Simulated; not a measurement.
# C₂H₂FGaOS: geometry optimisation

The task: find the minimum of C₂H₂FGaOS nearest to the start.

The runs use an electronic-structure code; RKS PBE0-D4/def2-SVP.

## 1. Starting geometry

SMILES `O=[C]1C[S][Ga]1[F]`, 8 atoms, charge 0, spin multiplicity 1.

Atoms are counted from 1 here; the program's logs count them from 0.

Bond lengths: O1–C2 1.194 Å, C2–C3 1.563 Å, C2–Ga5 2.102 Å, C3–S4 1.836 Å, C3–H7 1.111 Å, C3–H8 1.111 Å, S4–Ga5 2.263 Å, Ga5–F6 1.769 Å. Angles: O1–C2–C3 126.9°, O1–C2–Ga5 140.0°, C3–C2–Ga5 93.1°, C2–C3–S4 107.7°, C2–C3–H7 108.4°, C2–C3–H8 108.3°, S4–C3–H7 112.0°, S4–C3–H8 112.0°, H7–C3–H8 108.3°, C3–S4–Ga5 81.2°, C2–Ga5–S4 78.0°, C2–Ga5–F6 151.4°, S4–Ga5–F6 130.6°.

Coordinates:

```mol
C2H2FGaOS
  3D, bonds by distance, orders not assigned

  8  8  0  0  0  0  0  0  0  0999 V2000
    0.8785    0.2647    1.9579 O   0  0
    0.3687    0.2019    0.8801 C   0  0
    0.3422   -1.0341   -0.0757 C   0  0
   -0.6014   -0.5603   -1.5772 S   0  0
   -0.7371    1.3973   -0.4491 Ga  0  0
   -1.5111    2.9268   -0.8850 F   0  0
   -0.1309   -1.8830    0.4632 H   0  0
    1.3910   -1.3133   -0.3143 H   0  0
  1  2  8  0
  2  3  8  0
  2  5  8  0
  3  4  8  0
  3  7  8  0
  3  8  8  0
  4  5  8  0
  5  6  8  0
M  END
```

## 2. Relaxation

Input file input.yaml:

```yaml
crystal:
  periodic: [false, false, false]
  atoms:
    - { symbol: O, position_ang: [0.878535, 0.264707, 1.957865] }
    - { symbol: C, position_ang: [0.368725, 0.201937, 0.880128] }
    - { symbol: C, position_ang: [0.342183, -1.034142, -0.075679] }
    - { symbol: S, position_ang: [-0.601406, -0.560282, -1.577167] }
    - { symbol: Ga, position_ang: [-0.737069, 1.397279, -0.449105] }
    - { symbol: F, position_ang: [-1.511067, 2.926787, -0.884972] }
    - { symbol: H, position_ang: [-0.130903, -1.882965, 0.463203] }
    - { symbol: H, position_ang: [1.391013, -1.31332, -0.314292] }
basis:
  gaussian: { orbitals: def2-SVP }
hamiltonian:
  xc: pbe0
  dispersion: d4
output:
  forces: true
relax:
  f_tol: 0.003
  max_steps: 120
```

The run is started by

```
> dft run input.yaml --threads 1 --pin off --max-ram 2560MiB --backend cpu --events-out ev --progress --plain --runs-dir out
```

The program printed:

```text
Warning: RAYON_NUM_THREADS=1 ignored (pool sized by the plan → 1); use --threads N
The last accepted step is kept in <dir> (removed where the run ends without a failure and the disk answers)
Engine: dft, x86_64-unknown-linux-gnu
Functional definition: PBE0
  parameter a = 0.25
  parameter kappa = 0.804
  parameter beta = 0.06672455060314922
  exchange = (1 - a)*pbe_x(kappa = kappa, mu = beta*pi^2/3) + a*exact_x
  correlation = pbe_c(beta = beta)
1222 factors; integrals over basis functions are off by at most 3.4e-4 eV
mean field evaluation 1: about -70045.5517 eV, gradient 5.7e1 eV
mean field evaluation 2: about -70028.4764 eV, gradient 1.1e2 eV
mean field evaluation 4: about -70051.6844 eV, gradient 7.3e0 eV
mean field evaluation 8: about -70051.8078 eV, gradient 5.9e-1 eV
mean field evaluation 16: about -70051.8087 eV, gradient 2.1e-4 eV
mean field -70051.80869540 eV, -2574.3564867346 hartree, gradient 3.3e-5 eV, S^2 0.000000; 0 other end points of the search recorded, 0 dependent functions left out
the calculation of the forces begins
reference -70051.80872304 eV, -2574.3564877503 hartree; 39, 39 occupied and 77, 77 virtual orbitals, 1222 factors
relax step   1: F+E_penalty+E_count = -70052.00418649 eV  Δ(F+E_penalty+E_count) = +0.000e0 eV  max|allowed force component| = 1.086e0 eV/Å  Δτ_max = 0.0000 Å  (30 SCF iters, accepted)
these checks for a lower state are left out or cut short: starts, cluster_reference, orbital_swaps, neighbouring_geometries, increment
1222 factors; integrals over basis functions are off by at most 3.2e-4 eV
mean field -70051.83613739 eV, -2574.3574952093 hartree, gradient 1.7e-5 eV, S^2 0.000000; 0 other end points of the search recorded, 0 dependent functions left out
the calculation of the forces begins
reference -70051.83616504 eV, -2574.3574962253 hartree; 39, 39 occupied and 77, 77 virtual orbitals, 1222 factors
relax step   2: F+E_penalty+E_count = -70052.03266518 eV  Δ(F+E_penalty+E_count) = -2.848e-2 eV  max|allowed force component| = 2.495e-1 eV/Å  Δτ_max = 0.0320 Å  (34 SCF iters, accepted)
these checks for a lower state are left out or cut short: starts, cluster_reference, orbital_swaps, neighbouring_geometries, increment
1222 factors; integrals over basis functions are off by at most 3.2e-4 eV
mean field evaluation 32: about -70051.8387 eV, gradient 1.7e-5 eV
mean field -70051.83869541 eV, -2574.3575892148 hartree, gradient 1.7e-5 eV, S^2 0.000000; 0 other end points of the search recorded, 0 dependent functions left out
the calculation of the forces begins
reference -70051.83872306 eV, -2574.3575902308 hartree; 39, 39 occupied and 77, 77 virtual orbitals, 1222 factors
relax step   3: F+E_penalty+E_count = -70052.03568460 eV  Δ(F+E_penalty+E_count) = -3.019e-3 eV  max|allowed force component| = 1.139e-1 eV/Å  Δτ_max = 0.0210 Å  (34 SCF iters, accepted)
these checks for a lower state are left out or cut short: starts, cluster_reference, orbital_swaps, neighbouring_geometries, increment
1222 factors; integrals over basis functions are off by at most 3.2e-4 eV
mean field -70051.83891170 eV, -2574.3575971632 hartree, gradient 1.7e-5 eV, S^2 0.000000; 0 other end points of the search recorded, 0 dependent functions left out
the calculation of the forces begins
reference -70051.83893936 eV, -2574.3575981795 hartree; 39, 39 occupied and 77, 77 virtual orbitals, 1222 factors
relax step   4: F+E_penalty+E_count = -70052.03592881 eV  Δ(F+E_penalty+E_count) = -2.442e-4 eV  max|allowed force component| = 3.066e-2 eV/Å  Δτ_max = 0.0057 Å  (35 SCF iters, accepted)
these checks for a lower state are left out or cut short: starts, cluster_reference, orbital_swaps, neighbouring_geometries, increment
1222 factors; integrals over basis functions are off by at most 3.2e-4 eV
mean field -70051.83901891 eV, -2574.3576011030 hartree, gradient 2.2e-5 eV, S^2 0.000000; 0 other end points of the search recorded, 0 dependent functions left out
the calculation of the forces begins
reference -70051.83904656 eV, -2574.3576021192 hartree; 39, 39 occupied and 77, 77 virtual orbitals, 1222 factors
relax step   5: F+E_penalty+E_count = -70052.03600846 eV  Δ(F+E_penalty+E_count) = -7.964e-5 eV  max|allowed force component| = 1.075e-2 eV/Å  Δτ_max = 0.0028 Å  (27 SCF iters, accepted)
these checks for a lower state are left out or cut short: starts, cluster_reference, orbital_swaps, neighbouring_geometries, increment
1222 factors; integrals over basis functions are off by at most 3.2e-4 eV
mean field -70051.83902879 eV, -2574.3576014660 hartree, gradient 4.8e-5 eV, S^2 0.000000; 0 other end points of the search recorded, 0 dependent functions left out
the calculation of the forces begins
reference -70051.83905644 eV, -2574.3576024822 hartree; 39, 39 occupied and 77, 77 virtual orbitals, 1222 factors
relax step   6: F+E_penalty+E_count = -70052.03601727 eV  Δ(F+E_penalty+E_count) = -8.812e-6 eV  max|allowed force component| = 5.559e-3 eV/Å  Δτ_max = 0.0007 Å  (24 SCF iters, accepted)
these checks for a lower state are left out or cut short: starts, cluster_reference, orbital_swaps, neighbouring_geometries, increment
1222 factors; integrals over basis functions are off by at most 3.2e-4 eV
mean field -70051.83903660 eV, -2574.3576017533 hartree, gradient 1.1e-5 eV, S^2 0.000000; 0 other end points of the search recorded, 0 dependent functions left out
the calculation of the forces begins
reference -70051.83906425 eV, -2574.3576027694 hartree; 39, 39 occupied and 77, 77 virtual orbitals, 1222 factors
relax step   7: F+E_penalty+E_count = -70052.03602503 eV  Δ(F+E_penalty+E_count) = -7.759e-6 eV  max|allowed force component| = 2.827e-3 eV/Å  Δτ_max = 0.0036 Å  (27 SCF iters, accepted)
1222 factors; integrals over basis functions are off by at most 3.2e-4 eV
mean field evaluation 64: about -70051.8120 eV, gradient 5.2e-1 eV
mean field -70051.83903660 eV, -2574.3576017533 hartree, gradient 1.1e-5 eV, S^2 0.000000; 1 other end points of the search recorded, 0 dependent functions left out
the calculation of the forces begins
reference -70051.83906425 eV, -2574.3576027694 hartree; 39, 39 occupied and 77, 77 virtual orbitals, 1222 factors
Total energy: -70052.03605268 eV, -2574.3648419605 hartree
Atom 0 at     0.868094     0.280138     1.930595 Å, force     0.001182     0.000572     0.000767 eV/Å
Atom 1 at     0.357991     0.210090     0.864981 Å, force    -0.002827    -0.002116     0.000240 eV/Å
Atom 2 at     0.340399    -1.027348    -0.072275 Å, force     0.001883     0.000861    -0.000885 eV/Å
Atom 3 at    -0.589813    -0.553830    -1.569594 Å, force    -0.002472     0.000529     0.000559 eV/Å
Atom 4 at    -0.732504     1.371780    -0.452435 Å, force     0.002804    -0.000126    -0.001923 eV/Å
Atom 5 at    -1.487817     2.894120    -0.852240 Å, force    -0.001364    -0.000178     0.000609 eV/Å
Atom 6 at    -0.136392    -1.867396     0.458753 Å, force    -0.000785     0.001477    -0.000747 eV/Å
Atom 7 at     1.380055    -1.307552    -0.307803 Å, force     0.001580    -0.001019     0.001380 eV/Å
Dipole moment:     0.141530    -0.291840     0.069729 e Å
```

It took 76 s on 1 thread of Intel Xeon Platinum 8375C at 2.90GHz (Ice Lake), shared host; peak memory 0.32 GiB.

The steps of the relaxation:

```
step  energy from step 1 (eV)  largest force component (eV/Å)
   1                   0.0000                          1.0860
   2                  -0.0285                          0.2495
   3                  -0.0315                          0.1139
   4                  -0.0317                          0.0307
   5                  -0.0318                          0.0108
   6                  -0.0318                          0.0056
   7                  -0.0318                          0.0028
```

Bonds that changed most:

```
  bond  before (Å)  after (Å)  change (Å)
C2–Ga5       2.102      2.067      -0.035
S4–Ga5       2.263      2.231      -0.033
Ga5–F6       1.769      1.746      -0.023
 O1–C2       1.194      1.183      -0.010
 C3–S4       1.836      1.825      -0.010
 C2–C3       1.563      1.552      -0.010
 C3–H8       1.111      1.102      -0.009
 C3–H7       1.111      1.102      -0.009
```

## 3. Results

| quantity | value |
| --- | --- |
| energy gained | 0.0318 eV |
| root mean square move | 0.027 Å |
| dipole moment | 1.59 D |

Bond lengths: O1–C2 1.183 Å, C2–C3 1.552 Å, C2–Ga5 2.067 Å, C3–S4 1.825 Å, C3–H7 1.102 Å, C3–H8 1.102 Å, S4–Ga5 2.231 Å, Ga5–F6 1.746 Å. Angles: O1–C2–C3 126.6°, O1–C2–Ga5 140.2°, C3–C2–Ga5 93.3°, C2–C3–S4 107.1°, C2–C3–H7 108.8°, C2–C3–H8 108.7°, S4–C3–H7 111.9°, S4–C3–H8 111.8°, H7–C3–H8 108.5°, C3–S4–Ga5 81.1°, C2–Ga5–S4 78.5°, C2–Ga5–F6 149.8°, S4–Ga5–F6 131.7°. No frequencies were computed here.
